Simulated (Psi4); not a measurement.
# GeTe (SMILES [Ge][Te]) at r2SCAN/def2-TZVP (core potential)

What is the vertical ionisation energy of GeTe at r2SCAN/def2-TZVP (core potential)? 

Program for the calculation: Psi4 1.11.

2 further runs of the same task are left out: 2 that didn't finish.

### 1 Starting point

GeTe has 2 atoms, charge 0, and is taken as a singlet. SMILES: `[Ge][Te]`. Geometry: the measured bond length.

Bond lengths: Ge1–Te2 2.340 Å.

### 2 Energy and forces at r2SCAN/def2-TZVP (core potential)

run.py reads:

```python
import psi4

psi4.set_memory(1600000000)
psi4.set_num_threads(1)
psi4.core.set_output_file('output.dat', False)

m = psi4.geometry("""
Ge
Te 1 2.340165
units angstrom
symmetry c1
no_reorient
no_com
""")

psi4.set_options({
    'basis': 'def2-TZVP',
    'puream': True,
    'e_convergence': 1e-09,
    'd_convergence': 1e-08,
    'scf_type': 'pk',
    'dft_radial_points': 99,
    'dft_spherical_points': 590,
})

e_tot, wfn = psi4.gradient("r2scan", return_wfn=True)
print('gradient / Eh bohr^-1')
print(e_tot.np.round(6))
print(f'energy = {wfn.energy():.10f} Eh')
```

On the command line:

```
$ python run.py
```

output.dat:

```text
[...]
    !!!  WARNING: ECP capability is in beta. Please check occupations closely.  !!!
[...]
  Running in c1 symmetry.
[...]
  Nuclear repulsion =  173.666428561473225
[...]
  Multiplicity = 1
[...]
  Nalpha       = 28
  Nbeta        = 28
[...]
    Number of basis functions: 98
[...]
   @RKS iter   1: -2343.42024410421300   -3.30833e+00   3.11830e-02 ADIIS/DIIS
[...]
   @RKS iter  15: -2345.15676480780849   -9.09495e-13   1.73960e-09 DIIS
[...]
    Orbital Energies [Eh]
    ---------------------
    Doubly Occupied:
       1A   -398.179069     2A    -49.616422     3A    -44.106806
       4A    -44.106806     5A    -44.104480     6A     -6.197782
       7A     -6.180967     8A     -4.334324     9A     -4.334324
      10A     -4.327004    11A     -4.325390    12A     -4.325390
      13A     -4.324375    14A     -1.526538    15A     -1.524984
      16A     -1.524984    17A     -1.524769    18A     -1.524769
      19A     -1.146101    20A     -1.146100    21A     -1.140966
      22A     -1.140966    23A     -1.140807    24A     -0.599345
      25A     -0.425513    26A     -0.241690    27A     -0.237122
      28A     -0.237122
[...]
  @RKS Final Energy: -2345.15676480780849
   => Energetics <=
    Nuclear Repulsion Energy =            173.6664285614732250
    One-Electron Energy =               -3708.6791417248659855
    Two-Electron Energy =                1289.7534522700705111
    DFT Exchange-Correlation Energy =     -99.8975039144865349
    Empirical Dispersion Energy =           0.0000000000000000
    VV10 Nonlocal Energy =                  0.0000000000000000
    Total Energy =                      -2345.1567648078084858
[...]
 Multipole Moments:
 ------------------------------------------------------------------------------------
     Multipole            Electronic (a.u.)      Nuclear  (a.u.)        Total (a.u.)
 ------------------------------------------------------------------------------------
 L = 1.  Multiply by 2.5417464519 to convert [e a0] to [Debye]
 Dipole X            :          0.0000000            0.0000000            0.0000000
 Dipole Y            :         -0.0000001            0.0000000           -0.0000001
 Dipole Z            :         51.3030232          -51.6995702           -0.3965470
 Magnitude           :                                                    0.3965470
[...]
  -Total Gradient:
     Atom            X                  Y                   Z
    ------   -----------------  -----------------  -----------------
       1        0.000000000017    -0.000000000037     0.001137635515
       2       -0.000000000016     0.000000000039    -0.001049056928
[...]
```

On the terminal:

```text
gradient / Eh bohr^-1
[[ 0.       -0.        0.001138]
 [-0.        0.       -0.001049]]
energy = -2345.1567648078 Eh
```

Run time: 23 s. Hardware: 1 thread of Intel Xeon Platinum 8488C (Sapphire Rapids), shared host; peak memory 0.71 GiB.

### 3 The doublet cation: the energy at U-r2SCAN/def2-TZVP (core potential)

job.in reads:

```
memory 1600 mb

molecule mol {
  1 2
  Ge     0.000000     0.000000     0.000000
  Te     0.000000     0.000000     2.340165
  symmetry c1
}

set {
  basis                def2-TZVP
  reference            uks
  puream               true
  e_convergence        1e-09
  d_convergence        1e-08
  scf_type             pk
  dft_radial_points    99
  dft_spherical_points 590
  maxiter              100
}

E, wfn = energy("r2scan", return_wfn=True)
```

On the command line:

```
$ psi4 job.in job.out -n 1
```

job.out:

```text
[...]
    !!!  WARNING: ECP capability is in beta. Please check occupations closely.  !!!
[...]
  Running in c1 symmetry.
[...]
  Nuclear repulsion =  173.666428561473225
[...]
  Multiplicity = 2
[...]
  Nalpha       = 28
  Nbeta        = 27
[...]
    Number of basis functions: 98
[...]
   @UKS iter   1: -2343.35295505578188   -3.27290e+00   3.05237e-02 ADIIS/DIIS
[...]
   @UKS iter  17: -2344.81874028915445   -2.77396e-11   9.60884e-09 DIIS
[...]
   @S^2 Observed:                7.584410158E-01
[...]
    Orbital Energies [Eh]
    ---------------------
    Alpha Occupied:
       1A   -398.426180     2A    -49.862637     3A    -44.354068
       4A    -44.352564     5A    -44.350445     6A     -6.459257
       7A     -6.426905     8A     -4.595121     9A     -4.583173
      10A     -4.582589    11A     -4.581790    12A     -4.578376
      13A     -4.571715    14A     -1.794660    15A     -1.791642
      16A     -1.789952    17A     -1.780951    18A     -1.779643
      19A     -1.393370    20A     -1.392765    21A     -1.388679
      22A     -1.385279    23A     -1.384468    24A     -0.863914
      25A     -0.664281    26A     -0.505683    27A     -0.470907
      28A     -0.470482
    Alpha Virtual:
[...]
  @UKS Final Energy: -2344.81874028915445
   => Energetics <=
    Nuclear Repulsion Energy =            173.6664285614732250
    One-Electron Energy =               -3694.6688190262721037
    Two-Electron Energy =                1275.8556919415420907
    DFT Exchange-Correlation Energy =     -99.6720417658981148
    Empirical Dispersion Energy =           0.0000000000000000
    VV10 Nonlocal Energy =                  0.0000000000000000
    Total Energy =                      -2344.8187402891544480
[...]
 Multipole Moments:
 ------------------------------------------------------------------------------------
     Multipole            Electronic (a.u.)      Nuclear  (a.u.)        Total (a.u.)
 ------------------------------------------------------------------------------------
 L = 1.  Multiply by 2.5417464519 to convert [e a0] to [Debye]
 Dipole X            :         -0.0000033            0.0000000           -0.0000033
 Dipole Y            :         -0.0000067            0.0000000           -0.0000067
 Dipole Z            :         51.0373868          -51.6995702           -0.6621834
 Magnitude           :                                                    0.6621834
[...]
```

Wall time 20 s (1 thread of Intel Xeon Platinum 8488C (Sapphire Rapids), shared host); peak memory 0.71 GiB.

### 4 What came out

Level: r2SCAN/def2-TZVP (core potential).

```
                                          quantity           value
                        singlet GeTe: total energy  -2345.15676 Eh
                       singlet GeTe: dipole moment          1.01 D
                         singlet GeTe: HOMO energy        -6.45 eV
                         singlet GeTe: LUMO energy        -3.24 eV
                       singlet GeTe: HOMO–LUMO gap         3.22 eV
            singlet GeTe: largest force on an atom      0.058 eV/Å
                      doublet cation: total energy  -2344.81874 Eh
doublet cation: HOMO energy (highest over α and β)       -12.56 eV
 doublet cation: LUMO energy (lowest over α and β)       -11.90 eV
                              doublet cation: ⟨S²⟩           0.758
vertical ionisation energy (to the doublet cation)        9.198 eV
```

**Reading.** Removing an electron at fixed nuclei costs 9.20 eV (887 kJ/mol). The negative HOMO energy of the first species, 6.45 eV, lies 2.75 eV below that difference.
